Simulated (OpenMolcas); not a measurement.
# InCl2O (SMILES [O][In]([Cl])[Cl]), step by step, part 3 of 4

OpenMolcas 26.06. Earlier steps stand in the parts before.

## 6. The excited states at RASSCF(7,7)/ANO-R1 (sfX2C, RICD fitting, 3 states averaged) (run 5)

Input file step5.input:

```
* Cl2InO RASSCF

&gateway
  coord
  4
  angstrom
  O        0.606300       1.014000       1.667600
  In       0.031700       0.016000       0.045400
  Cl       0.741600      -2.145000      -0.248200
  Cl      -1.324100       1.054700      -1.485200
  basis=ANO-R1
  group=NoSym
  ricd

&seward

&rasscf
  fileorb=$CurrDir/step2.RasOrb
  spin=2
  nactel=7 1 1
  inactive=42
  ras1=3
  ras2=1
  ras3=3
  ciroot=3 3 1
  orblisting=Few
```

Launch:

```sh
$ export MOLCAS_MEM=1860
$ pymolcas step5.input > step5.log
```

The program printed:

```text
--- Start Module: gateway ---

                                              &GATEWAY

                       available to each process: 1.9 GB of memory, 1 thread

++    Symmetry information:
      ---------------------

                    Character Table for C1

                             E
                    a        1  x, y, xy, Rz, z, xz, Ry, yz, Rx, I
--

++    Basis set information:
      ----------------------

      Basis set label: O.ANO-R...3S2P1D.

      Electronic valence basis set:
      ------------------
      Associated Effective Charge   8.000000 au
      Associated Actual Charge      8.000000 au
      Nuclear Model: Finite nucleus - Gaussian distribution
        Gaussian exponent, Xi/bohr**(-2):  5.86314E+08

      Shell  nPrim  nBasis  Cartesian Spherical Contaminant
         s      13       3        X
         p       8       2        X
         d       4       1                 X

      Basis set label: IN.ANO-R...6S5P3D1F.

      Electronic valence basis set:
      ------------------
      Associated Effective Charge  49.000000 au
      Associated Actual Charge     49.000000 au
      Nuclear Model: Finite nucleus - Gaussian distribution
        Gaussian exponent, Xi/bohr**(-2):  1.95486E+08

      Shell  nPrim  nBasis  Cartesian Spherical Contaminant
         s      23       6        X
         p      18       5        X
         d      12       3                 X
         f       6       1                 X

      Basis set label: CL.ANO-R...4S3P1D.

      Electronic valence basis set:
      ------------------
      Associated Effective Charge  17.000000 au
      Associated Actual Charge     17.000000 au
      Nuclear Model: Finite nucleus - Gaussian distribution
        Gaussian exponent, Xi/bohr**(-2):  3.84638E+08

      Shell  nPrim  nBasis  Cartesian Spherical Contaminant
         s      17       4        X
         p      11       3        X
         d       7       1                 X
--

++    Molecular structure info:
      -------------------------

                    ************************************************
                    **** Cartesian Coordinates / bohr, angstrom ****
                    ************************************************

     Center  Label                x              y              z                     x              y              z
        1      O1               1.145741       1.916182       3.151307              0.606300       1.014000       1.667600
        2      IN2              0.059904       0.030236       0.085794              0.031700       0.016000       0.045400
        3      CL3              1.401421      -4.053463      -0.469030              0.741600      -2.145000      -0.248200
        4      CL4             -2.502186       1.993094      -2.806621             -1.324100       1.054700      -1.485200

                    ***************************************
                    *    InterNuclear Distances / bohr    *
                    ***************************************

               1 O1            2 IN2           3 CL3           4 CL4
    1 O1       0.000000
    2 IN2      3.759416        0.000000
    3 CL3      6.986335        4.334061        0.000000
    4 CL4      6.986430        4.333957        7.567254        0.000000

                    *******************************************
                    *    InterNuclear Distances / angstrom    *
                    *******************************************

               1 O1            2 IN2           3 CL3           4 CL4
    1 O1       0.000000
    2 IN2      1.989397        0.000000
    3 CL3      3.697009        2.293486        0.000000
    4 CL4      3.697059        2.293431        4.004418        0.000000
--

            Nuclear Potential Energy            565.79683926 au

--- Stop Module: gateway /rc=_RC_ALL_IS_WELL_ ---
--- Module gateway spent 6 seconds ---

--- Start Module: seward ---

                                              &SEWARD

                       available to each process: 1.9 GB of memory, 1 thread

               SEWARD will generate:
                  Multipole Moment integrals up to order  2
                  Kinetic Energy integrals
                  Nuclear Attraction integrals (finite nuclei - Gaussian type)
                  One-Electron Hamiltonian integrals
                  Velocity integrals
                  Relativistic X2C integrals
                  Orbital angular momentum around ( -0.0661  -0.1888  -0.2703 )
                  Velocity quadrupole around ( -0.0661  -0.1888  -0.2703 )
                  Atomic mean-field integrals
                  RI decomposed two-electron repulsion integrals stored Cholesky style
                   - acCD auxiliary basis
                   - CD Threshold:   1.00E-04

                   Integrals are discarded if absolute value <: 1.00E-14
                   Integral cutoff threshold is set to       <: 1.00E-16

            Nuclear Potential Energy            565.79683926 au

      Basis set specifications :
      Symmetry species         a
      Basis functions           93

--- Stop Module: seward /rc=_RC_ALL_IS_WELL_ ---
--- Module seward spent 3 seconds ---

--- Start Module: rasscf ---

                                              &RASSCF

                       available to each process: 1.9 GB of memory, 1 thread

      Header of the ONEINT file:
      --------------------------

      OrdInt status: non-squared

[... 9 lines left out ...]
      Nuclear repulsion energy =  565.79683926
[... 39 lines left out ...]
      weights                                0.333 0.333 0.333
[... 27 lines left out ...]
                                         RASSCF iterations: Energy and convergence statistics
[... 10 lines left out ...]
      Convergence after144 iterations
[... 7 lines left out ...]
      Note: transformation to natural orbitals
[... 2 lines left out ...]
      printout of CI-coefficients larger than  0.05 for root  1
      energy=   -6875.184014
      conf/sym  1111111     Coeff  Weight
[... 4 lines left out ...]
      printout of CI-coefficients larger than  0.05 for root  2
      energy=   -6875.178167
      conf/sym  1111111     Coeff  Weight
[... 4 lines left out ...]
      printout of CI-coefficients larger than  0.05 for root  3
      energy=   -6875.102460
      conf/sym  1111111     Coeff  Weight
[... 6 lines left out ...]
      Natural orbitals and occupation numbers for root  1
[... 2 lines left out ...]
      Natural orbitals and occupation numbers for root  2
[... 2 lines left out ...]
      Natural orbitals and occupation numbers for root  3
[... 3 lines left out ...]
      *                                                    Final results                                                     *
[... 2 lines left out ...]
++    Final optimization conditions:
[... 3 lines left out ...]
      RASSCF energy for state  3                  -6875.10245994
[... 9 lines left out ...]
      Final state energy(ies):
[... 2 lines left out ...]
::    RASSCF root number  1 Total energy:  -6875.18401406
::    RASSCF root number  2 Total energy:  -6875.17816657
::    RASSCF root number  3 Total energy:  -6875.10245994
[... 51 lines left out ...]
      Von Neumann Entropy (Root   1) =  0.62393
[... 30 lines left out ...]
      Dipole Moment (debye):
[... 96 lines left out ...]
      Von Neumann Entropy (Root   2) =  0.62141
[... 30 lines left out ...]
      Dipole Moment (debye):
[... 82 lines left out ...]
      NBO located      1.000 non-bonded electrons on atom CL3
      NBO located      1.000 non-bonded electrons on atom CL3
      NBO located      1.000 non-bonded electrons on atom CL3
      NBO located      1.000 non-bonded electrons on atom CL3
      NBO located      0.999 non-bonded electrons on atom CL4
      NBO located      1.000 non-bonded electrons on atom CL4
      NBO located      1.000 non-bonded electrons on atom CL4
      NBO located      1.000 non-bonded electrons on atom CL4
      NBO located      1.000 non-bonded electrons on atom CL4
      The remaining   11.079 electrons are to be considered as diffuse
--

--

      Von Neumann Entropy (Root   3) =  0.52679

      Mulliken population analysis for root number:  3
      -----------------------------------------------

++    Molecular charges:
      ------------------

      Mulliken charges per centre and basis function type
      ---------------------------------------------------

                O1      IN2     CL3     CL4
      1s       2.0000  2.0000  2.0000  2.0000
      2s       1.8913  2.0000  2.0000  2.0000
      2px      1.8161  2.0000  2.0000  2.0000
[... 42 lines of this table left out ...]
      N-E     -0.5672  1.3441 -0.3885 -0.3885

      Total electronic charge=   91.000000

      Total            charge=   -0.000000
--

      Expectation values of various properties for root number:  3
      -----------------------------------------------------------

++    Molecular properties:
      ---------------------

      Charge (e):
                      =   -0.0000
      Dipole Moment (debye):
      Origin of the operator (angstrom)=   -0.0350   -0.0999   -0.1430
                   X= -1.8447E-01               Y= -3.1895E-01               Z= -5.1885E-01           Total=  6.3636E-01
      Quadrupole Moment (debye*angstrom):
      Origin of the operator (angstrom)=   -0.0350   -0.0999   -0.1430
                  XX= -5.4785E+01              XY=  3.1838E+00              XZ= -5.0009E+00              YY= -6.1530E+01
                  YZ= -2.2613E+00              ZZ= -6.0210E+01
      In traceless form (debye*angstrom)
                  XX=  6.0850E+00              XY=  4.7758E+00              XZ= -7.5013E+00              YY= -4.0320E+00
                  YZ= -3.3920E+00              ZZ= -2.0530E+00
--

      Mulliken spin population analysis for root number:  3
      ---------------------------------------------------

++    Molecular charges:
      ------------------

      Mulliken spin population per centre and basis function type
      ---------------------------------------------------

                O1      IN2     CL3     CL4
      1s       0.0000 -0.0000 -0.0000 -0.0000
      2s       0.0413 -0.0000 -0.0000 -0.0000
      2px      0.0632  0.0000  0.0000 -0.0000
[... 40 lines of this table left out ...]
      Total    0.8122  0.1580  0.0149  0.0149

      Total electronic spin=    1.000000
--

      LoProp population analysis for root number:  3
      -----------------------------------------------

++    LoProp analysis:
      ----------------

++    Static properties:
      ------------------

      LoProp Charges per center

                   O1       IN2      CL3      CL4
      Nuclear      8.0000  49.0000  17.0000  17.0000
      Electronic  -8.5053 -47.8765 -17.3091 -17.3091

      Total       -0.5053   1.1235  -0.3091  -0.3091
--

      Natural Bond Order analysis for root number:  3

++    Natural Bond Order analysis
      ---------------------------
      Based on LoProp computed density
      -------------------------------------------------------------------------------------
      Atom A       Atom B       Bond Order
      -------------------------------------------------------------------------------------
      NBO located      1.000 non-bonded electrons on atom O1
      NBO located      0.958 non-bonded electrons on atom O1
      NBO located      1.009 non-bonded electrons on atom IN2
      NBO located      0.995 non-bonded electrons on atom IN2
      NBO located      0.995 non-bonded electrons on atom IN2
      NBO located      0.996 non-bonded electrons on atom IN2
      NBO located      0.997 non-bonded electrons on atom IN2
      NBO located      0.997 non-bonded electrons on atom IN2
      NBO located      0.998 non-bonded electrons on atom IN2
      NBO located      0.998 non-bonded electrons on atom IN2
      NBO located      0.999 non-bonded electrons on atom IN2
      NBO located      1.000 non-bonded electrons on atom IN2
      NBO located      1.000 non-bonded electrons on atom IN2
      NBO located      1.000 non-bonded electrons on atom IN2
      NBO located      1.000 non-bonded electrons on atom IN2
      NBO located      1.000 non-bonded electrons on atom IN2
      NBO located      1.000 non-bonded electrons on atom IN2
      NBO located      1.000 non-bonded electrons on atom IN2
      NBO located      1.000 non-bonded electrons on atom IN2
      NBO located      1.000 non-bonded electrons on atom IN2
      NBO located      1.000 non-bonded electrons on atom IN2
      NBO located      1.000 non-bonded electrons on atom IN2
      NBO located      1.000 non-bonded electrons on atom IN2
      NBO located      1.000 non-bonded electrons on atom IN2
      NBO located      1.000 non-bonded electrons on atom IN2
      NBO located      1.014 non-bonded electrons on atom CL3
      NBO located      0.999 non-bonded electrons on atom CL3
      NBO located      1.000 non-bonded electrons on atom CL3
      NBO located      1.000 non-bonded electrons on atom CL3
      NBO located      1.000 non-bonded electrons on atom CL3
      NBO located      1.000 non-bonded electrons on atom CL3
      NBO located      0.999 non-bonded electrons on atom CL4
      NBO located      1.000 non-bonded electrons on atom CL4
      NBO located      1.000 non-bonded electrons on atom CL4
      NBO located      1.000 non-bonded electrons on atom CL4
      NBO located      1.000 non-bonded electrons on atom CL4
      The remaining   10.136 electrons are to be considered as diffuse
--

--

      Average orbitals are written to the RASORB file
      Natural orbitals for root   1 are written to the RASORB.1 file
      Natural orbitals for root   2 are written to the RASORB.2 file
      Natural orbitals for root   3 are written to the RASORB.3 file
      Spin density orbitals for root   1 are written to the SPDORB.1 file
      Spin density orbitals for root   2 are written to the SPDORB.2 file
      Spin density orbitals for root   3 are written to the SPDORB.3 file

--- Stop Module: rasscf /rc=_RC_ALL_IS_WELL_ ---
           step5.RasOrb.3 step5.rasscf.h5 step5.SpdOrb.1 step5.SpdOrb.2 step5.SpdOrb.3 xmldump
--- Module rasscf spent 34 seconds ---

.##################.
.# Happy landing! #.
.##################.

    Timing: Wall=44.77 User=41.96 System=2.72
```

It took 45 s on 1 thread of Intel Xeon 6975P-C (Granite Rapids), shared host; peak memory 0.28 GiB.

The roots found:

```tsv
excited state	energy (eV)
1	0.159
2	2.219
```

(Continued in part 4 of 4.)
